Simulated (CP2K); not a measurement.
# CH4BClN2 (SMILES [H]/N=C/NBCl) at IPEA1-xTB

Aim: the energy difference between two shapes of CH4BClN2 at IPEA1-xTB, from 2 runs. 

Program for the calculation: CP2K 2026.2.

5 further runs of the same task are left out: 3 that didn't finish, 2 set aside as unsound or not needed.

### 1 Starting point

CH4BClN2: 9 atoms, total charge 0, spin state singlet. As SMILES, `[H]/N=C/NBCl`. The coordinates come from a GFN2-xTB relaxation. This is one conformer, not always the lowest.

Bond lengths: N1–C2 1.255 Å, C2–N3 1.381 Å, N3–B4 1.416 Å, B4–Cl5 1.692 Å, N1–H6 1.014 Å, C2–H7 1.103 Å, N3–H8 1.010 Å, B4–H9 1.173 Å. Angles: N1–C2–N3 122.3°, C2–N3–B4 130.2°, N3–B4–Cl5 122.1°, N1–C2–H7 125.5°, N3–C2–H7 112.2°, C2–N1–H6 115.6°, C2–N3–H8 112.9°, B4–N3–H8 117.0°, N3–B4–H9 117.5°, Cl5–B4–H9 120.5°.

### 2 Energy and forces at IPEA1-xTB

The input, molecule.pdb:

```
HETATM    1 N    MOL A   1      -0.252  -0.374   1.579  1.00  0.00           N
HETATM    2 C    MOL A   1       0.566   0.204   0.822  1.00  0.00           C
HETATM    3 N    MOL A   1       0.375   0.291  -0.543  1.00  0.00           N
HETATM    4 B    MOL A   1      -0.684  -0.192  -1.350  1.00  0.00           B
HETATM    5 Cl   MOL A   1      -1.998  -1.036  -0.698  1.00  0.00          CL
HETATM    6 H    MOL A   1      -0.009  -0.379   2.563  1.00  0.00           H
HETATM    7 H    MOL A   1       1.502   0.691   1.143  1.00  0.00           H
HETATM    8 H    MOL A   1       1.121   0.784  -1.013  1.00  0.00           H
HETATM    9 H    MOL A   1      -0.621   0.011  -2.504  1.00  0.00           H
END
```

The input, qs.inp:

```
&FORCE_EVAL
    METHOD QS
    &DFT
        CHARGE 0
        MULTIPLICITY 1
        &QS
            METHOD XTB
            EPS_DEFAULT 1.0E-10
            &XTB
                GFN_TYPE TBLITE
                &TBLITE
                    METHOD IPEA1
                &END
                CHECK_ATOMIC_CHARGES F
            &END
        &END
        ! isolated system
        &POISSON
            PERIODIC NONE
            POISSON_SOLVER ANALYTIC
        &END
        ! self-consistent field
        &SCF
            SCF_GUESS ATOMIC
            EPS_SCF 1.0E-06
            MAX_SCF 150
            ADDED_MOS 2
            &DIAGONALIZATION
                ALGORITHM STANDARD
            &END
            &MIXING
                METHOD DIRECT_P_MIXING
                ALPHA 0.4
            &END
        &END
        ! extra output
        &PRINT
            &MOMENTS
                PERIODIC F
                REFERENCE COM
                MAX_MOMENT 1
            &END
            &MO ON
                ENERGIES T
                OCCUPATION_NUMBERS T
                NDIGITS 6
                &EACH
                    QS_SCF 0
                &END
                ADD_LAST NUMERIC
            &END
            &HIRSHFELD OFF
            &END
        &END
    &END
    &SUBSYS
        ! box in angstrom
        &CELL
            ABC [angstrom] 11.5 9.8 13.1
            PERIODIC NONE
        &END
        &TOPOLOGY
            COORD_FILE_NAME molecule.pdb
            COORD_FILE_FORMAT PDB
            CONN_FILE_FORMAT OFF
            &CENTER_COORDINATES
            &END
        &END
    &END
    ! extra output
    &PRINT
        &FORCES ON
        &END
    &END
&END
&GLOBAL
    PROJECT_NAME qs
    RUN_TYPE ENERGY_FORCE
    PRINT_LEVEL MEDIUM
&END
```

On the command line:

```console
$ OMP_NUM_THREADS=1 cp2k.psmp qs.inp > qs.out
```

The log of the run:

```text
CP2K| version string:                                       CP2K version 2026.2
[...]
 GLOBAL| Method name                                                        CP2K
[...]
 GLOBAL| Run type                                                   ENERGY_FORCE
[...]
                             - Atoms:                                          9
[...]
                             - Spherical basis functions:                     37
[...]
 Number of electrons:                                                         28
[...]
  *** SCF run converged in    20 steps ***
[...]
  Fermi energy:                                                -0.28823209688490
[...]
 TB_DIPOLE| Moment [Debye]          2.62170679       1.44438832       0.34710732
 TB_DIPOLE| Derivative [a.u.]       0.00000000       0.00000000       0.00000000
[...]
 ENERGY| Total FORCE_EVAL ( QS ) energy [hartree]            -18.312666558340002
 FORCES| Atomic forces [hartree/bohr]
 FORCES|   Atom     x               y               z               |f|
 FORCES|      1  6.93051282E-04  1.65581141E-03 -8.45308865E-03   8.64157042E-03
 FORCES|      2  4.23271894E-03  2.01059484E-03 -4.68420834E-04   4.70933321E-03
 FORCES|      3 -1.24797606E-02 -7.41185563E-03  4.68312626E-03   1.52516131E-02
 FORCES|      4  1.81995160E-03  6.45248936E-04  6.87532879E-04   2.04970034E-03
 FORCES|      5  1.74451241E-03  6.79692611E-04  2.76279650E-03   3.33741668E-03
 FORCES|      6  2.03581810E-03  5.13363083E-05  8.29512489E-03   8.54144529E-03
 FORCES|      7 -4.00907267E-03 -2.30033127E-03  7.65807332E-04   4.68515192E-03
 FORCES|      8  7.85121121E-03  4.37546547E-03  7.13193702E-04   9.01636627E-03
 FORCES|      9 -1.88843025E-03  2.94037317E-04 -8.98607207E-03   9.18706254E-03
 FORCES| Sum     7.48099499E-17 -4.50486003E-17  6.93889390E-18
 FORCES| Total atomic force                                       8.76016737E-17
[...]
```

It took 0.8 s on 1 thread of Intel Xeon 6975P-C (Granite Rapids), shared host; peak memory 0.19 GiB.

### 3 The distorted shape

The input, molecule.pdb:

```
HETATM    1 N    MOL A   1      -0.239  -0.375   1.569  1.00  0.00           N
HETATM    2 C    MOL A   1       0.572   0.191   0.821  1.00  0.00           C
HETATM    3 N    MOL A   1       0.365   0.284  -0.539  1.00  0.00           N
HETATM    4 B    MOL A   1      -0.681  -0.172  -1.350  1.00  0.00           B
HETATM    5 Cl   MOL A   1      -1.998  -1.081  -0.704  1.00  0.00          CL
HETATM    6 H    MOL A   1      -0.010  -0.379   2.569  1.00  0.00           H
HETATM    7 H    MOL A   1       1.530   0.701   1.165  1.00  0.00           H
HETATM    8 H    MOL A   1       1.118   0.807  -1.004  1.00  0.00           H
HETATM    9 H    MOL A   1      -0.604  -0.048  -2.509  1.00  0.00           H
END
```

The input, job.inp:

```
&FORCE_EVAL
  METHOD QS
  &DFT
    ! Quickstep
    &QS
      METHOD XTB
      EPS_DEFAULT 1.0E-10
      &XTB
        GFN_TYPE TBLITE
        &TBLITE
          METHOD IPEA1
        &END
        CHECK_ATOMIC_CHARGES F
      &END
    &END
    ! cluster boundary conditions
    &POISSON
      PERIODIC NONE
      POISSON_SOLVER ANALYTIC
    &END
    ! self-consistent field
    &SCF
      SCF_GUESS ATOMIC
      EPS_SCF 1.0E-06
      MAX_SCF 150
      ADDED_MOS 2
      &DIAGONALIZATION
        ALGORITHM STANDARD
      &END
      &MIXING
        METHOD DIRECT_P_MIXING
        ALPHA 0.4
      &END
    &END
    &PRINT
      &MOMENTS
        PERIODIC F
        REFERENCE COM
        MAX_MOMENT 1
      &END
      &MO ON
        ENERGIES T
        OCCUPATION_NUMBERS T
        NDIGITS 6
        &EACH
          QS_SCF 0
        &END
        ADD_LAST NUMERIC
      &END
      &HIRSHFELD OFF
      &END
    &END
  &END
  ! atoms, cell and kinds
  &SUBSYS
    ! box in angstrom
    &CELL
      ABC 11.5 9.9 13.1
      PERIODIC NONE
    &END
    &TOPOLOGY
      COORD_FILE_NAME molecule.pdb
      COORD_FILE_FORMAT PDB
      CONN_FILE_FORMAT OFF
      &CENTER_COORDINATES
      &END
    &END
  &END
  &PRINT
    &FORCES ON
    &END
  &END
&END

&GLOBAL
  PROJECT job
  RUN_TYPE ENERGY_FORCE
  PRINT_LEVEL MEDIUM
&END
```

On the command line:

```console
$ OMP_NUM_THREADS=1 cp2k.psmp -i job.inp -o job.out
```

The log of the run:

```text
CP2K| version string:                                       CP2K version 2026.2
[...]
 GLOBAL| Method name                                                        CP2K
[...]
 GLOBAL| Run type                                                   ENERGY_FORCE
[...]
                             - Atoms:                                          9
[...]
                             - Spherical basis functions:                     37
[...]
 Number of electrons:                                                         28
[...]
  *** SCF run converged in    18 steps ***
[...]
  Fermi energy:                                                -0.28781569919687
[...]
 TB_DIPOLE| Moment [Debye]          2.80472656       1.58842106       0.45461374
 TB_DIPOLE| Derivative [a.u.]       0.00000000       0.00000000       0.00000000
[...]
 ENERGY| Total FORCE_EVAL ( QS ) energy [hartree]            -18.310046171263625
 FORCES| Atomic forces [hartree/bohr]
 FORCES|   Atom     x               y               z               |f|
 FORCES|      1 -1.20924870E-02 -9.92209137E-03  2.03726121E-02   2.56850046E-02
 FORCES|      2  3.20370348E-02  2.30272946E-02 -1.62624463E-03   3.94876255E-02
 FORCES|      3  1.35206779E-02  1.07248350E-02 -6.62409853E-04   1.72704836E-02
 FORCES|      4 -1.92562074E-02 -2.23468796E-02  3.82707742E-03   2.97461102E-02
 FORCES|      5  1.51440315E-02  1.22199654E-02 -3.50765943E-03   1.97730352E-02
 FORCES|      6 -2.61360963E-04 -5.63332299E-04 -4.27316569E-03   4.31805487E-03
 FORCES|      7 -2.24015445E-02 -1.27730143E-02 -9.66166327E-03   2.75377346E-02
 FORCES|      8 -4.84985242E-03 -5.19144844E-03  6.83684183E-03   9.85974704E-03
 FORCES|      9 -1.84029185E-03  4.82467095E-03 -1.13053885E-02   1.24288347E-02
 FORCES| Sum    -9.25908655E-17 -1.58727198E-16 -2.23779328E-16
 FORCES| Total atomic force                                       2.89559285E-16
[...]
```

It took 0.8 s on 1 thread of Intel Xeon 6975P-C (Granite Rapids), shared host; peak memory 0.19 GiB.

### 4 Outcome

At IPEA1-xTB:

| quantity | value |
| --- | --- |
| first shape: total energy | -18.31267 Eh |
| first shape: dipole moment (from atomic charges alone) | 3.01 D |
| first shape: HOMO energy | -12.02 eV |
| first shape: LUMO energy | -6.95 eV |
| first shape: HOMO–LUMO gap | 5.08 eV |
| first shape: largest force on an atom | 0.784 eV/Å |
| distorted shape: total energy | -18.31005 Eh |
| distorted shape: dipole moment (from atomic charges alone) | 3.26 D |
| distorted shape: HOMO energy | -12.06 eV |
| distorted shape: LUMO energy | -6.94 eV |
| distorted shape: HOMO–LUMO gap | 5.13 eV |
| distorted shape: largest force on an atom | 2.031 eV/Å |
| energy change with the atoms displaced | 0.071 eV |

With the atoms displaced the energy rises by 0.07 eV (1.6 kcal/mol). The first shape isn't relaxed at this level, so the change isn't measured from a minimum. The largest force (first shape) is 0.78 eV/Å: the shape isn't a stationary point for this species at this level. The dipole (first shape) comes from point charges on the atoms alone, without atomic dipoles, so it is partial. The dipole (distorted shape) comes from point charges on the atoms alone, without atomic dipoles, so it is partial.
